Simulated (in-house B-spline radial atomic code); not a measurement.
**Np⁷¹⁺: excited configurations in jj coupling**

Wanted: excitation energies of Np⁷¹⁺ as differences of total energies (ΔSCF).

Method: Dirac-Hartree-Fock, average of configuration, Fermi nucleus, basis-set limit. Code: in-house B-spline radial atomic code version 1.

## (1) The atom as given

```
element       : neptunium (Z = 93)
charge        : +71
electrons     : 22
configuration : 1s2 2s2 2p6 3s2 3p6 3d-4
Hamiltonian   : Dirac-Coulomb
nucleus       : Fermi, rms radius 5.744 fm
```

In configurations, a minus sign after the shell means j = l − 1/2 and a plus sign j = l + 1/2; the count of electrons follows.

Settings of the run:

```ini
Z = 93
electrons = 22.0
configuration = 1s2 2s2 2p6 3s2 3p6 3d-4
hamiltonian = dirac
method = hf
spin_polarised = False
nucleus = fermi
rms_radius = 5.743554869145866
mass_number = 237
atomic_mass = 237.04817164
speed_of_light = 137.035999084
```

This reference run was done before. Its total energy is -23273.668699 hartree, and its levels are (the highest eight at most):

| orbital | occupation | energy (eV) | <r> (bohr) |
| --- | --- | --- | --- |
| 1s1/2 | 2 | -125134.0 | 0.01344 |
| 2s1/2 | 2 | -28043.0 | 0.05527 |
| 2p1/2 | 2 | -27274.7 | 0.04476 |
| 2p3/2 | 4 | -23155.8 | 0.05482 |
| 3s1/2 | 2 | -10691.0 | 0.1389 |
| 3p1/2 | 2 | -10390.5 | 0.1297 |
| 3p3/2 | 4 | -9297.04 | 0.1459 |
| 3d3/2 | 4 | -8900.62 | 0.1244 |

## (2) 1s2 2s2 2p6 3s2 3p-1 3p+4 3d+4 7s1

Settings of the run:

```ini
Z = 93
electrons = 22.0
configuration = 1s2 2s2 2p6 3s2 3p-1 3p+4 3d+4 7s1
hamiltonian = dirac
method = hf
spin_polarised = False
nucleus = fermi
rms_radius = 5.743554869145866
mass_number = 237
atomic_mass = 237.04817164
speed_of_light = 137.035999084
```

## (3) Run with 1s2 2s2 2p6 3s2 3p-2 3p+3 3d+4 7d-1

Changes to the settings of step 2:

```diff
@@ -2,3 +2,3 @@
 electrons = 22.0
-configuration = 1s2 2s2 2p6 3s2 3p-1 3p+4 3d+4 7s1
+configuration = 1s2 2s2 2p6 3s2 3p-2 3p+3 3d+4 7d-1
 hamiltonian = dirac
```

## (4) 1s2 2s2 2p6 3s2 3p-2 3p+3 3d-4 3d+1

Changes to the settings of step 3:

```diff
@@ -2,3 +2,3 @@
 electrons = 22.0
-configuration = 1s2 2s2 2p6 3s2 3p-2 3p+3 3d+4 7d-1
+configuration = 1s2 2s2 2p6 3s2 3p-2 3p+3 3d-4 3d+1
 hamiltonian = dirac
```

## (5) Run with 1s2 2s2 2p6 3s2 3p6 3d+3 7p+1

Changes to the settings of step 4:

```diff
@@ -2,3 +2,3 @@
 electrons = 22.0
-configuration = 1s2 2s2 2p6 3s2 3p-2 3p+3 3d-4 3d+1
+configuration = 1s2 2s2 2p6 3s2 3p6 3d+3 7p+1
 hamiltonian = dirac
```

## (6) Run with 1s2 2s2 2p6 3s2 3p-2 3p+3 3d-3 3d+1 5f-1

Changes to the settings of step 5:

```diff
@@ -2,3 +2,3 @@
 electrons = 22.0
-configuration = 1s2 2s2 2p6 3s2 3p6 3d+3 7p+1
+configuration = 1s2 2s2 2p6 3s2 3p-2 3p+3 3d-3 3d+1 5f-1
 hamiltonian = dirac
```

## (7) 1s2 2s2 2p6 3s2 3p6 3d+4

Changes to the settings of step 6:

```diff
@@ -2,3 +2,3 @@
 electrons = 22.0
-configuration = 1s2 2s2 2p6 3s2 3p-2 3p+3 3d-3 3d+1 5f-1
+configuration = 1s2 2s2 2p6 3s2 3p6 3d+4
 hamiltonian = dirac
```

## (8) Run with 1s2 2s2 2p6 3s2 3p6 3d-1 3d+3

Changes to the settings of step 7:

```diff
@@ -2,3 +2,3 @@
 electrons = 22.0
-configuration = 1s2 2s2 2p6 3s2 3p6 3d+4
+configuration = 1s2 2s2 2p6 3s2 3p6 3d-1 3d+3
 hamiltonian = dirac
```

Q: How far above the reference does each configuration lie (order and size, in eV)?

As calculated:

| net move | configuration | energy above the reference (eV) | with Breit, QED, recoil (eV) | largest <r> (bohr) |
| --- | --- | --- | --- | --- |
| 3p3/2 → 3d5/2 | 1s2 2s2 2p6 3s2 3p-2 3p+3 3d-4 3d+1 | 644.91 | 636.14 | 0.146 |
| 3×3d3/2 → 3×3d5/2 | 1s2 2s2 2p6 3s2 3p6 3d-1 3d+3 | 663.53 | 649.40 | 0.146 |
| 4×3d3/2 → 4×3d5/2 | 1s2 2s2 2p6 3s2 3p6 3d+4 | 877.68 | 861.57 | 0.146 |
| 3d3/2, 3p3/2 → 3d5/2, 5f5/2 | 1s2 2s2 2p6 3s2 3p-2 3p+3 3d-3 3d+1 5f-1 | 6622.23 | 6602.59 | 0.421 |
| 4×3d3/2 → 3×3d5/2, 7p3/2 | 1s2 2s2 2p6 3s2 3p6 3d+3 7p+1 | 8020.75 | 7998.28 | 0.937 |
| 4×3d3/2, 3p3/2 → 4×3d5/2, 7d3/2 | 1s2 2s2 2p6 3s2 3p-2 3p+3 3d+4 7d-1 | 8690.96 | 8660.62 | 0.929 |
| 4×3d3/2, 3p1/2 → 4×3d5/2, 7s | 1s2 2s2 2p6 3s2 3p-1 3p+4 3d+4 7s1 | 9595.01 | 9555.05 | 0.899 |

**Reading.** The energies run from 644.91 eV (3p3/2 → 3d5/2) to 9595.01 eV (4×3d3/2, 3p1/2 → 4×3d5/2, 7s). Koopmans' estimate of the ionisation threshold is 8900.62 eV; 1 configuration exceeds it by over 2 % and could autoionise. These are averages over configurations, without correlation, not spectroscopic levels.

Run times: 8 timed runs behind this needed 0.27 to 0.5 s of wall time each (median 0.38 s), on one thread (processor not recorded).
